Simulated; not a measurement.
# Ta2C (P-3m1): further runs

One crystal, Ta2C, is run at these levels: LDA, LDA+U; tasks: relaxation of cell and atoms.

All numbers are computed with an electronic-structure code; they aren't measurements. Logs are shortened: lines on timing, memory, paths and dates and some standing lists are left out, and cuts for length are marked.

### 1 Starting point

It takes space group P-3m1 (No. 164, trigonal). Conventional cell: a = 3.106 Å, b = 3.106 Å, c = 4.946 Å, α = 90.00°, β = 90.00°, γ = 120.00°. Around Ta (site symmetry 3m) lie 3 C at 2.18 Å. Around C (site symmetry -3m) lie 6 Ta at 2.18 Å.

### 2 Relaxation of cell and atoms, LDA

input.yaml

```yaml
crystal:
  lattice:
    - [3.1059, 0.0, 0.0]
    - [-1.55295, 2.6897883016, 0.0]
    - [0.0, 0.0, 4.9464]
  atoms:
    - { symbol: Ta, position: [0.6666666667, 0.3333333333, 0.74799] }
    - { symbol: Ta, position: [0.3333333333, 0.6666666667, 0.25201] }
    - { symbol: C, position: [0.0, 0.0, 0.0] }
hamiltonian:
  xc: lda
  pseudopotentials: { kind: paw }
kpoints:
  mp_grid: { grid: [10, 10, 6] }
scf:
  occupations: { method: fermi_dirac, width: 0.05 }
output:
  forces: true
  stress: true
  eigenvalues: true
relax:
  f_tol: 0.01
  max_steps: 40
  cell: { stress_tol: 0.05 }
```

Potentials or basis: built-in PAW.

The run is started by

```console
> dft run input.yaml --threads 2 --pin off --max-ram 5632MiB --backend cpu --events-out ev --progress --plain --runs-dir out
```

Output:

```text
Warning: RAYON_NUM_THREADS=2 ignored (pool sized by the plan → 2); use --threads N
Engine: dft, aarch64-unknown-linux-gnu
Pseudopotentials: kind: paw
Pseudopotential: Ta, paw, valence charge 13, recommended cutoff 420 eV (normal), Ta.paw
Pseudopotential: C, paw, valence charge 4, recommended cutoff 420 eV (normal), C.paw
Functional definition: SPW92
  exchange = slater_x
  correlation = pw_c
Crystal: 3 atoms, lattice volume = 41.323 Å³
Basis set: ecut = 420 eV, 809 PW (Γ)
Bands: 19, of which v1, the nominal top of the filled ones, is band 15 counted from 1 (14 counted from 0)
Symmetry: 12 space group operations
Space group: P-3m1 (ITA 164), of the structure as read, at distance tolerance 3.5e-5 Å
k-points: 72 of 600
Non-local potential: Ta, projectors of the file, l = 0: 3, l = 1: 2, l = 2: 2, l = 3: 1
Non-local potential: C, projectors of the file, l = 0: 2, l = 1: 2, l = 2: 1
PAW form: soft (Blöchl's): semilocal exchange-correlation on the pseudo side does not see the compensation charge
PAW frozen core: Ta, regenerated for the run's functional, and the local potential with it (the file was generated under x = pbe(κ = 0.804, μ = 0.2195149727645171), c = pbe(β = 0.06672455060314922))
PAW frozen core: C, regenerated for the run's functional, and the local potential with it (the file was generated under x = pbe(κ = 0.804, μ = 0.2195149727645171), c = pbe(β = 0.06672455060314922))
PAW one-centre angular grid: Ta, 590 points (default); XC on 64 Gauss nodes
PAW one-centre angular grid: C, 110 points (default); XC on 64 Gauss nodes
Initial density: superposition of atomic densities (neutral atoms: chi_scale 0, normalization atom), corrected by the library's trained network
Initial wavefunctions: pseudopotential atomic-orbital guess
Functional: x = slater, c = lda
SCF iter   1: F=—  HF=-19610.128977 eV  |F-HF|=—  |Δ(HF+E_count)|=         —  Δρ=6.24e-3  dr2=9.64e-3  ethr=1.77e-3  ⟨swp⟩=5.8  Hψ=6301  notcnv=0
preconditioner: auto → Kerker (q_TF=auto, 2.586 Å⁻¹)  [metal: Δε(μ)=0.056 eV  Ē_g=7.068 eV  σ=0.050 eV  W_gap=0.27  n_scr=10 (ndim 8)  ℏωp=21.6 eV  f_vac=0.000  D(μ)=0.90/eV (n_scr^D=2)]
SCF iter   2: F=—  HF=-19610.127022 eV  |F-HF|=—  |Δ(HF+E_count)|=   1.95e-3  Δρ=3.64e-3  dr2=3.77e-3  ethr=3.21e-5  ⟨swp⟩=1.1  Hψ=1952  notcnv=0
SCF iter   3: F=—  HF=-19610.126093 eV  |F-HF|=—  |Δ(HF+E_count)|=   9.29e-4  Δρ=5.98e-4  dr2=1.52e-4  ethr=1.26e-5  ⟨swp⟩=2.4  Hψ=1651  notcnv=0
SCF iter   4: F=—  HF=-19610.126050 eV  |F-HF|=—  |Δ(HF+E_count)|=   4.34e-5  Δρ=2.17e-4  dr2=1.32e-5  ethr=5.06e-7  ⟨swp⟩=2.0  Hψ=1777  notcnv=0
SCF iter   5: F=—  HF=-19610.126044 eV  |F-HF|=—  |Δ(HF+E_count)|=   5.66e-6  Δρ=3.13e-5  dr2=5.33e-7  ethr=4.41e-8  ⟨swp⟩=2.2  Hψ=1709  notcnv=0
SCF iter   6: F=-19610.126044 eV  HF=-19610.126044 eV  |F-HF|=2.84e-8  |Δ(HF+E_count)|=   1.00e-7  Δρ=7.66e-6  dr2=4.44e-8  ethr=3.33e-10  ⟨swp⟩=5.5  Hψ=5382  notcnv=0
SCF 1 converged in 6 iterations: F = -19610.126044 eV  dr2 = 4.44e-8
relax step   1: F+E_penalty+E_count = -19610.12604432 eV  Δ(F+E_penalty+E_count) = +0.000e0 eV  max|allowed force component| = 1.338e-1 eV/Å  Δτ_max = 0.0000 Å  P = -8.306 GPa  Ω = 41.323 Å³  (6 SCF iters, dr2 threshold 1.00e-7 eV, accepted)
Crystal: 3 atoms, lattice volume = 37.370 Å³
Basis set: ecut = 420 eV, 711 PW (Γ)
[... 77 lines left out ...]
SCF 9 converged in 4 iterations: F = -19610.158395 eV  dr2 = 2.12e-11
relax step   9: F+E_penalty+E_count = -19610.15839544 eV  Δ(F+E_penalty+E_count) = +1.259e-5 eV  max|allowed force component| = 1.541e-5 eV/Å  Δτ_max = 0.0000 Å  P = -0.001 GPa  Ω = 40.094 Å³  stress off target by 1.51e-3 GPa  SCF on the basis re-selected at this cell (its energy is not comparable with the rows above)  (4 SCF iters)
basis re-selected at this cell: Δ(F+E_penalty+E_count) = +1.259e-5 eV, ΔP = -0.000 GPa vs the last step (what re-selecting the basis moved, of the pressure what is left beyond the Pulay correction that the steps carried, after the strain that the cell walked since its last selection, with what the two solves' SCF thresholds leave and, on support functions, any second-order correction that the steps lacked; it is no measure of the basis error at this ecutwfc). This SCF's stress stands 1.51e-3 GPa from its target on what of the cell is left free (relax.cell.stress_tol is 5.00e-2 GPa) and its largest allowed force component is 1.54e-5 eV/Å (relax.f_tol is 1.00e-2 eV/Å): within both
SCF converged after 4 iterations
Free energy (F): -19610.158395 eV
Harris-Foulkes:  -19610.158395 eV  (|F-HF|=2.55e-11)
Internal energy: -19610.151373 eV  (E = F + TS)
E sigma→0 (E₀):  -19610.154884 eV
Entropy (-TS):   -0.007022 eV (-2.341 meV/atom)
Fermi energy:    18.760687 eV
--- Per-component energies (eV) ---
  E_band       = -181.373317
  E_kinetic    = 825.518467
  E_local      = -1163.861054  (includes V_loc(G=0)·N_el)
  E_nonlocal   = 68.082202
  E_hartree    = 401.906995
  E_xc         = -483.898003
  E_vxc        = -470.658225  (∫ρ·V_xc dr)
  E_paw        = -16389.832676  (= ΣΔE_a)
  E_vpaw       = -244.268974  (= ΣTr[D̂ρ^β])
  E_aug_tail   = 0.000275  (compensation charges beyond the density's cutoff)
  E_ewald      = -2868.648218
  E_core_change = 0.580638  (= ΣΔE_core)
  E_smearing   = -0.007022  (= −TS)
  E_closure    = -0.000000  (closes the sum)
  Σ components = -19610.158395   (vs F -19610.158395, Δ=0.00e0)
--- Forces (eV/Å), atoms counted from 1 ---
  atom   1  Ta    -0.00000000    -0.00000000    -0.00001541
  atom   2  Ta     0.00000000     0.00000000     0.00001541
  atom   3  C      0.00000000     0.00000000     0.00000000
  max |Σ_I F_I| component: 0.00e0 eV/Å
--- Stress (GPa, compression-positive) ---
       -0.000446       0.000000       0.000000
        0.000000      -0.000446      -0.000000
        0.000000      -0.000000      -0.001515
  P = ⅓ Tr σ = -0.0008 GPa (-0.008 kbar)
--- Band table (eV; the first three rows and the last of 72) ---
  k-point 0: bands = ["-48.9128", "-48.8337", "-15.9817", "-15.2144", "-15.2144", "-15.0899", "-15.0899", "-15.0023", "5.8184", "11.8266", "15.0930", "15.0930", "15.9139", "18.7438", "19.2635", "19.2635", "19.8877", "19.8877", "21.1541"]
  k-point 1: bands = ["-48.9076", "-48.8390", "-15.9207", "-15.2062", "-15.2062", "-15.0981", "-15.0981", "-15.0724", "5.9424", "11.6443", "15.0215", "15.0215", "16.0481", "18.4352", "19.0008", "19.0008", "20.1926", "20.1926", "21.5804"]
  k-point 2: bands = ["-48.8932", "-48.8536", "-15.7516", "-15.2594", "-15.1840", "-15.1840", "-15.1205", "-15.1205", "6.2138", "11.2545", "14.8926", "14.8926", "16.4460", "17.8086", "18.5976", "18.5976", "21.0638", "21.0638", "22.2037"]
  k-point 71: bands = ["-48.8273", "-48.8271", "-15.8085", "-15.7956", "-15.6066", "-15.5779", "-15.1758", "-15.1756", "7.8155", "12.8401", "13.1303", "14.5598", "17.2348", "17.5712", "17.6698", "19.8171", "20.7888", "22.0318", "23.5916"]
--- Relaxed structure (7 steps of the walk, 6 accepted, 2 SCFs on fresh bases) ---
  F+E_penalty+E_count = -19610.15839544 eV   max|allowed force component| = 1.541e-5 eV/Å   (the final SCF, on the basis selected at the relaxed cell)
  cell:  # Å, volume = 40.0936 Å³
    - [3.077730460756087, 6.353078794990816e-35, -4.823944177944911e-18]
    - [-1.5388652303780435, 2.665392765015956, 3.2314298670329573e-19]
    - [-7.682525993061337e-18, -3.841262996530659e-18, 4.887465233602039]
  atoms:
    - { symbol: Ta, position: [0.6666666666666666, 0.3333333333333333, 0.7470446648439603] }
    - { symbol: Ta, position: [0.3333333333333333, 0.6666666666666666, 0.2529553351560398] }
    - { symbol: C, position: [2.3345452616483512e-35, 2.809366121677527e-35, -4.636507688359277e-69] }
```

Run time: 12 s. Hardware: 2 threads of Arm Neoverse V2, shared host; peak memory 0.34 GiB.

What came out:

* Free energy: -19610.1584 eV
* Relaxed volume: 13.36 Å³/atom
* Relaxed cell: a = 3.078 Å, b = 3.078 Å, c = 4.887 Å, α = 90.00°, β = 90.00°, γ = 120.00°
* Space group after relaxing (to 0.05 Å): P-3m1 (No. 164)
* Energy gained by relaxing: 10.8 meV/atom
* Ionic steps: 8
* Pressure after relaxing: 0.0 GPa
* Band gap on the k mesh: none (metal or under the smearing width)

The path:
| step | energy change (eV) | largest force (eV/Å) | volume (Å³) |
| --- | --- | --- | --- |
| 1 | 0.0000 | 0.1338 | 41.32 |
| 2 | -0.0312 | 0.1598 | 40.35 |
| 3 | -0.0334 | 0.0309 | 40.14 |
| 4 | -0.0338 | 0.0014 | 40.09 |
| 5 | -0.0338 | 0.0005 | 40.10 |
| 6 | -0.0324 | 0.0003 | 40.10 |
| 7 | -0.0324 | 0.0001 | 40.09 |
| 8 | -0.0324 | 0.0000 | 40.09 |

Final structure:
```xyz
3
Lattice="3.0777 0.0000 0.0000 -1.5389 2.6654 0.0000 0.0000 0.0000 4.8875" Properties=species:S:1:pos:R:3 pbc="T T T"
Ta    1.5389    0.8885    3.6512
Ta    0.0000    1.7769    1.2363
C     0.0000    0.0000    0.0000
```

Caveat: the plane-wave basis is chosen anew once the cell has moved, so the energies of steps on either side of that aren't comparable; the PAW data sets come from PBE, with cores solved anew for the run's functional, which leaves a small shift of forces and pressure.

(Continued in part 2 of 2.)
